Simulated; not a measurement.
# An N vacancy in rocksalt YN, 63 atoms, charge +3, part 2 of 2

PAW. The steps go on from the part before.

**4. The band**

Contents of in.yaml:

```yaml
crystal:
  lattice:
    - [9.712896, 0.000000, 0.000000]
    - [0.000000, 9.712896, 0.000000]
    - [0.000000, 0.000000, 9.712896]
  atoms:
    - { symbol: N, position: [0.249927, 0.000195, 0.000238] }
    - { symbol: N, position: [0.249873, 0.000174, 0.500245] }
    - { symbol: N, position: [0.249900, 0.500177, 0.000211] }
    - { symbol: N, position: [0.749939, 0.000239, 0.000255] }
    - { symbol: N, position: [0.749933, 0.000223, 0.500262] }
    - { symbol: N, position: [0.749900, 0.500221, 0.000244] }
    - { symbol: N, position: [0.749894, 0.500188, 0.500213] }
    - { symbol: N, position: [0.000863, 0.251158, 0.000347] }
    - { symbol: N, position: [0.003376, 0.253693, 0.500325] }
    - { symbol: N, position: [0.000798, 0.749412, 0.000287] }
    - { symbol: N, position: [0.002985, 0.747128, 0.500276] }
    - { symbol: N, position: [0.499124, 0.251070, 0.000311] }
    - { symbol: N, position: [0.496848, 0.253291, 0.500302] }
    - { symbol: N, position: [0.499077, 0.749345, 0.000246] }
    - { symbol: N, position: [0.496472, 0.746768, 0.500221] }
    - { symbol: N, position: [0.000859, 0.000294, 0.251186] }
    - { symbol: N, position: [0.000800, 0.000213, 0.749452] }
    - { symbol: N, position: [0.003375, 0.500305, 0.253711] }
    - { symbol: N, position: [0.002992, 0.500169, 0.747215] }
    - { symbol: N, position: [0.499098, 0.000228, 0.251140] }
    - { symbol: N, position: [0.499045, 0.000174, 0.749390] }
    - { symbol: N, position: [0.496840, 0.500223, 0.253340] }
    - { symbol: N, position: [0.496476, 0.500134, 0.746806] }
    - { symbol: N, position: [0.249996, 0.253652, 0.253742] }
    - { symbol: N, position: [0.249915, 0.253253, 0.747221] }
    - { symbol: N, position: [0.249943, 0.747133, 0.253334] }
    - { symbol: N, position: [0.249873, 0.746727, 0.746795] }
    - { symbol: N, position: [0.749962, 0.251162, 0.251188] }
    - { symbol: N, position: [0.749928, 0.251075, 0.749442] }
    - { symbol: N, position: [0.749947, 0.749427, 0.251115] }
    - { symbol: N, position: [0.749927, 0.749351, 0.749360] }
    - { symbol: Y, position: [0.998189, 0.000222, 0.000217] }
    - { symbol: Y, position: [0.995767, 0.000219, 0.500189] }
    - { symbol: Y, position: [0.995769, 0.500159, 0.000229] }
    - { symbol: Y, position: [0.982016, 0.500425, 0.500459] }
    - { symbol: Y, position: [0.501596, 0.000207, 0.000179] }
    - { symbol: Y, position: [0.504042, 0.000163, 0.500214] }
    - { symbol: Y, position: [0.504018, 0.500178, 0.000180] }
    - { symbol: Y, position: [0.517776, 0.499942, 0.499977] }
    - { symbol: Y, position: [0.249841, 0.246060, 0.000222] }
    - { symbol: Y, position: [0.250118, 0.232308, 0.500468] }
    - { symbol: Y, position: [0.249884, 0.754335, 0.000181] }
    - { symbol: Y, position: [0.249651, 0.768082, 0.499978] }
    - { symbol: Y, position: [0.749924, 0.248501, 0.000227] }
    - { symbol: Y, position: [0.749932, 0.246069, 0.500194] }
    - { symbol: Y, position: [0.749868, 0.751889, 0.000203] }
    - { symbol: Y, position: [0.749854, 0.754321, 0.500230] }
    - { symbol: Y, position: [0.249868, 0.000232, 0.246074] }
    - { symbol: Y, position: [0.249890, 0.000173, 0.754337] }
    - { symbol: Y, position: [0.250109, 0.500400, 0.232333] }
    - { symbol: Y, position: [0.249630, 0.499940, 0.768100] }
    - { symbol: Y, position: [0.749906, 0.000197, 0.248512] }
    - { symbol: Y, position: [0.749877, 0.000195, 0.751928] }
    - { symbol: Y, position: [0.749930, 0.500160, 0.246087] }
    - { symbol: Y, position: [0.749851, 0.500185, 0.754353] }
    - { symbol: Y, position: [0.000033, 0.250320, 0.250373] }
    - { symbol: Y, position: [0.999907, 0.250210, 0.750113] }
    - { symbol: Y, position: [0.999886, 0.750108, 0.250204] }
    - { symbol: Y, position: [0.999961, 0.750230, 0.750224] }
    - { symbol: Y, position: [0.499820, 0.250188, 0.250192] }
    - { symbol: Y, position: [0.499903, 0.250288, 0.750216] }
    - { symbol: Y, position: [0.499881, 0.750198, 0.250275] }
    - { symbol: Y, position: [0.499753, 0.750071, 0.750090] }
  symmetry: { detect: false }
kpoints:
  mp_grid: { grid: [1, 1, 1], shift: [0.25, 0.25, 0.25] }
hamiltonian:
  xc: pbesol
total_charge: 3
scf:
  occupations: { method: fermi_dirac, width: 0.01 }
neb:
  images: 5
  f_tol: 0.06
  max_iterations: 90
  relax_end_points: true
  final_atoms:
    - { symbol: N, position: [0.249927, 0.000195, 0.000238] }
    - { symbol: N, position: [0.249873, 0.000174, 0.500245] }
    - { symbol: N, position: [0.249900, 0.500177, 0.000211] }
    - { symbol: N, position: [0.749939, 0.000239, 0.000255] }
    - { symbol: N, position: [0.749933, 0.000223, 0.500262] }
    - { symbol: N, position: [0.749900, 0.500221, 0.000244] }
    - { symbol: N, position: [0.749894, 0.500188, 0.500213] }
    - { symbol: N, position: [0.000863, 0.251158, 0.000347] }
    - { symbol: N, position: [0.003376, 0.253693, 0.500325] }
    - { symbol: N, position: [0.000798, 0.749412, 0.000287] }
    - { symbol: N, position: [0.002985, 0.747128, 0.500276] }
    - { symbol: N, position: [0.499124, 0.251070, 0.000311] }
    - { symbol: N, position: [0.496848, 0.253291, 0.500302] }
    - { symbol: N, position: [0.499077, 0.749345, 0.000246] }
    - { symbol: N, position: [0.496472, 0.746768, 0.500221] }
    - { symbol: N, position: [0.000859, 0.000294, 0.251186] }
    - { symbol: N, position: [0.000800, 0.000213, 0.749452] }
    - { symbol: N, position: [0.003375, 0.500305, 0.253711] }
    - { symbol: N, position: [0.002992, 0.500169, 0.747215] }
    - { symbol: N, position: [0.499098, 0.000228, 0.251140] }
    - { symbol: N, position: [0.499045, 0.000174, 0.749390] }
    - { symbol: N, position: [0.496840, 0.500223, 0.253340] }
    - { symbol: N, position: [0.496476, 0.500134, 0.746806] }
    - { symbol: N, position: [0.250000, 0.500000, 0.500000] }
    - { symbol: N, position: [0.249915, 0.253253, 0.747221] }
    - { symbol: N, position: [0.249943, 0.747133, 0.253334] }
    - { symbol: N, position: [0.249873, 0.746727, 0.746795] }
    - { symbol: N, position: [0.749962, 0.251162, 0.251188] }
    - { symbol: N, position: [0.749928, 0.251075, 0.749442] }
    - { symbol: N, position: [0.749947, 0.749427, 0.251115] }
    - { symbol: N, position: [0.749927, 0.749351, 0.749360] }
    - { symbol: Y, position: [0.998189, 0.000222, 0.000217] }
    - { symbol: Y, position: [0.995767, 0.000219, 0.500189] }
    - { symbol: Y, position: [0.995769, 0.500159, 0.000229] }
    - { symbol: Y, position: [0.982016, 0.500425, 0.500459] }
    - { symbol: Y, position: [0.501596, 0.000207, 0.000179] }
    - { symbol: Y, position: [0.504042, 0.000163, 0.500214] }
    - { symbol: Y, position: [0.504018, 0.500178, 0.000180] }
    - { symbol: Y, position: [0.517776, 0.499942, 0.499977] }
    - { symbol: Y, position: [0.249841, 0.246060, 0.000222] }
    - { symbol: Y, position: [0.250118, 0.232308, 0.500468] }
    - { symbol: Y, position: [0.249884, 0.754335, 0.000181] }
    - { symbol: Y, position: [0.249651, 0.768082, 0.499978] }
    - { symbol: Y, position: [0.749924, 0.248501, 0.000227] }
    - { symbol: Y, position: [0.749932, 0.246069, 0.500194] }
    - { symbol: Y, position: [0.749868, 0.751889, 0.000203] }
    - { symbol: Y, position: [0.749854, 0.754321, 0.500230] }
    - { symbol: Y, position: [0.249868, 0.000232, 0.246074] }
    - { symbol: Y, position: [0.249890, 0.000173, 0.754337] }
    - { symbol: Y, position: [0.250109, 0.500400, 0.232333] }
    - { symbol: Y, position: [0.249630, 0.499940, 0.768100] }
    - { symbol: Y, position: [0.749906, 0.000197, 0.248512] }
    - { symbol: Y, position: [0.749877, 0.000195, 0.751928] }
    - { symbol: Y, position: [0.749930, 0.500160, 0.246087] }
    - { symbol: Y, position: [0.749851, 0.500185, 0.754353] }
    - { symbol: Y, position: [0.000033, 0.250320, 0.250373] }
    - { symbol: Y, position: [0.999907, 0.250210, 0.750113] }
    - { symbol: Y, position: [0.999886, 0.750108, 0.250204] }
    - { symbol: Y, position: [0.999961, 0.750230, 0.750224] }
    - { symbol: Y, position: [0.499820, 0.250188, 0.250192] }
    - { symbol: Y, position: [0.499903, 0.250288, 0.750216] }
    - { symbol: Y, position: [0.499881, 0.750198, 0.250275] }
    - { symbol: Y, position: [0.499753, 0.750071, 0.750090] }
```

On the command line:

```
dft run in.yaml --threads 8 --pin off --max-ram 118750MiB --runs-dir r --events-out ev --progress --plain --backend cuda --devices 0,
```

Only the run's report was kept, not its log:

```csv
item,value
plane waves,17845
k points,1
bands,315
electrons,504
SCF iterations of the last step,6
free energy (eV),-133324.7089
E at zero smearing (eV),-133324.7089
Fermi energy (eV),12.274
largest force (eV/Å),0.044 on atom 53
```

It took 48 s on 1 × NVIDIA GB300 Max-Q with 8 threads of Arm Neoverse-V2, shared host; peak host memory 2.5 GiB.

The converged band, image by image:

```csv
image,path (Å),energy (eV),N24: x,y,z (Å)
0,0.00,0.000,2.428,2.464,2.465
1,0.65,0.703,2.574,2.837,2.838
2,1.30,1.976,2.784,3.242,3.243
3,1.96,2.520,2.924,3.680,3.681
4,2.58,1.962,2.739,4.086,4.087
5,3.20,0.668,2.535,4.466,4.467
6,3.82,0.000,2.427,4.824,4.825
```

At the highest image the nearest atoms to N24 are Y41 at 2.10 Å, Y50 at 2.10 Å, Y39 at 2.50 Å, Y60 at 2.57 Å, N22 at 2.80 Å.

The barrier read from these images is 2.52 eV, at the single k point (¼, ¼, ¼) in a cell of 63 atoms; the order of the top was left open.

**5. HSE06 single point**

Contents of in.yaml:

```yaml
crystal:
  lattice:
    - [9.712896, 0.000000, 0.000000]
    - [0.000000, 9.712896, 0.000000]
    - [0.000000, 0.000000, 9.712896]
  atoms:
    - { symbol: N, position: [0.248714, 0.001434, 0.001428] }
    - { symbol: N, position: [0.249962, 0.991741, 0.497072] }
    - { symbol: N, position: [0.250075, 0.497099, 0.991745] }
    - { symbol: N, position: [0.748497, 0.001084, 0.001020] }
    - { symbol: N, position: [0.750972, 0.994925, 0.499837] }
    - { symbol: N, position: [0.751059, 0.499922, 0.994965] }
    - { symbol: N, position: [0.751429, 0.497079, 0.497101] }
    - { symbol: N, position: [0.003146, 0.251304, 0.006687] }
    - { symbol: N, position: [0.001210, 0.246648, 0.503515] }
    - { symbol: N, position: [0.000103, 0.750354, 0.000112] }
    - { symbol: N, position: [0.003204, 0.743542, 0.499166] }
    - { symbol: N, position: [0.495342, 0.252315, 0.009737] }
    - { symbol: N, position: [0.514116, 0.238406, 0.512575] }
    - { symbol: N, position: [0.497198, 0.751624, 0.998991] }
    - { symbol: N, position: [0.495668, 0.741570, 0.498392] }
    - { symbol: N, position: [0.002905, 0.006668, 0.251295] }
    - { symbol: N, position: [0.000068, 0.000111, 0.750310] }
    - { symbol: N, position: [0.001203, 0.503520, 0.246656] }
    - { symbol: N, position: [0.003170, 0.499155, 0.743570] }
    - { symbol: N, position: [0.495110, 0.009702, 0.252213] }
    - { symbol: N, position: [0.497166, 0.999139, 0.751455] }
    - { symbol: N, position: [0.514055, 0.512581, 0.238594] }
    - { symbol: N, position: [0.495650, 0.498542, 0.741827] }
    - { symbol: N, position: [0.301000, 0.378906, 0.378993] }
    - { symbol: N, position: [0.249774, 0.252901, 0.758006] }
    - { symbol: N, position: [0.249735, 0.757939, 0.252907] }
    - { symbol: N, position: [0.249286, 0.748875, 0.748900] }
    - { symbol: N, position: [0.750313, 0.253061, 0.253035] }
    - { symbol: N, position: [0.750955, 0.250347, 0.755425] }
    - { symbol: N, position: [0.750933, 0.755428, 0.250360] }
    - { symbol: N, position: [0.749083, 0.749372, 0.749389] }
    - { symbol: Y, position: [0.997662, 0.001494, 0.001691] }
    - { symbol: Y, position: [0.993723, 0.998631, 0.500959] }
    - { symbol: Y, position: [0.993717, 0.500754, 0.998692] }
    - { symbol: Y, position: [0.987066, 0.497311, 0.497341] }
    - { symbol: Y, position: [0.499232, 0.002162, 0.002251] }
    - { symbol: Y, position: [0.503123, 0.999638, 0.501880] }
    - { symbol: Y, position: [0.503117, 0.501800, 0.999781] }
    - { symbol: Y, position: [0.501811, 0.492366, 0.492523] }
    - { symbol: Y, position: [0.248917, 0.249144, 0.986644] }
    - { symbol: Y, position: [0.244984, 0.227650, 0.522699] }
    - { symbol: Y, position: [0.248633, 0.755171, 0.994796] }
    - { symbol: Y, position: [0.249059, 0.763124, 0.500888] }
    - { symbol: Y, position: [0.746740, 0.249987, 0.000256] }
    - { symbol: Y, position: [0.748354, 0.246954, 0.503403] }
    - { symbol: Y, position: [0.748434, 0.752136, 0.997861] }
    - { symbol: Y, position: [0.746902, 0.749789, 0.500101] }
    - { symbol: Y, position: [0.248959, 0.986596, 0.249272] }
    - { symbol: Y, position: [0.248804, 0.994675, 0.755289] }
    - { symbol: Y, position: [0.245091, 0.522610, 0.227670] }
    - { symbol: Y, position: [0.248976, 0.500788, 0.763106] }
    - { symbol: Y, position: [0.746896, 0.000203, 0.250132] }
    - { symbol: Y, position: [0.748573, 0.997743, 0.752279] }
    - { symbol: Y, position: [0.748356, 0.503389, 0.246964] }
    - { symbol: Y, position: [0.746844, 0.499972, 0.749819] }
    - { symbol: Y, position: [0.985842, 0.253020, 0.253023] }
    - { symbol: Y, position: [0.993773, 0.249256, 0.751715] }
    - { symbol: Y, position: [0.993840, 0.751699, 0.249311] }
    - { symbol: Y, position: [0.997604, 0.748359, 0.748399] }
    - { symbol: Y, position: [0.502297, 0.257897, 0.257924] }
    - { symbol: Y, position: [0.503256, 0.248136, 0.750280] }
    - { symbol: Y, position: [0.503331, 0.750286, 0.248060] }
    - { symbol: Y, position: [0.499323, 0.748115, 0.748021] }
  symmetry: { detect: false }
kpoints:
  mp_grid: { grid: [1, 1, 1], shift: [0.25, 0.25, 0.25] }
hamiltonian:
  xc: hse06
total_charge: 3
scf:
  occupations: { method: fermi_dirac, width: 0.01 }
output:
  forces: true
  eigenvalues: true
  populations: true
  charged_corrections: { epsilon: 20 }
  eigenstates: { kpoints: [[0.25, 0.25, 0.25]], e_range: [-6.0, 6.0], localisation: true }
```

On the command line:

```
dft run in.yaml --threads 8 --pin off --max-ram 118750MiB --runs-dir r --events-out ev --progress --plain --backend cuda --devices 0,
```

From the report of the run (the log itself wasn't saved):

```csv
item,value
plane waves,17845
k points,1
bands,315
electrons,504
SCF iterations,21
outer exchange loops,2
free energy (eV),-135281.6765
E at zero smearing (eV),-135281.6765
Fermi energy (eV),12.296
largest force (eV/Å),0.330 on atom 24
monopole term (eV),0.946
```

Wall time 22 s (1 × NVIDIA GB300 Max-Q with 8 threads of Arm Neoverse-V2, shared host); peak host memory 3.5 GiB.

At the single k point (¼, ¼, ¼) the filled levels end at 11.277 eV and the empty ones begin at 13.314 eV, a spacing of 2.04 eV. This point lies off Γ, so the spacing can exceed the gap by much.

The states next to the gap (eigenstates.tsv), from the top filled level:

```csv
level (eV),spin,filling,atoms sharing it,main element,its share,largest atom
-0.44,both,2.00,28.2,N,0.85,–
-0.34,both,2.00,26.8,N,0.85,–
-0.28,both,2.00,25.4,N,0.84,N24 (0.13)
-0.15,both,2.00,17.5,N,0.84,N24 (0.12)
0.00,both,2.00,9.0,N,0.83,N24 (0.24)
2.04,both,0.00,22.7,Y,0.68,–
2.30,both,0.00,48.9,Y,0.63,–
2.33,both,0.00,58.7,Y,0.61,–
```

**6. Outcome**

This closing draws on all 2 parts.

| level | time | top filled to lowest empty (eV) |
| --- | --- | --- |
| PBEsol, relaxation | 6.6 s (GPU) | 0.55 |
| HSE06 | 22 s (GPU) | 1.26 |
| HSE06, at the band's top | 22 s (GPU) | 2.04 |

```
                   quantity                             value
                 relaxation  5 recorded steps, 1.94 eV gained
              largest shift                      0.19 Å (Y50)
barrier forwards, backwards                     2.52, 2.52 eV
                       jump                       N by 3.34 Å
            band iterations                                17
    top less start by HSE06                           2.73 eV
```

**In words.** Relaxation gains 1.94 eV, with shifts up to 0.19 Å (Y50). Part of this undoes the random shake of the start. The PBEsol barrier is 2.52 eV forwards and 2.52 eV back, about 97 times kT at 300 K, without charge corrections. The cell's size and k points aren't converged for it. The program's check left the order of the top open. On the same two geometries HSE06 gives 2.73 eV. At the same k points, PBEsol gives a spacing 0.72 eV smaller than the 1.26 eV of HSE06. In a defect cell this spacing can involve defect levels, so it need not be the gap.
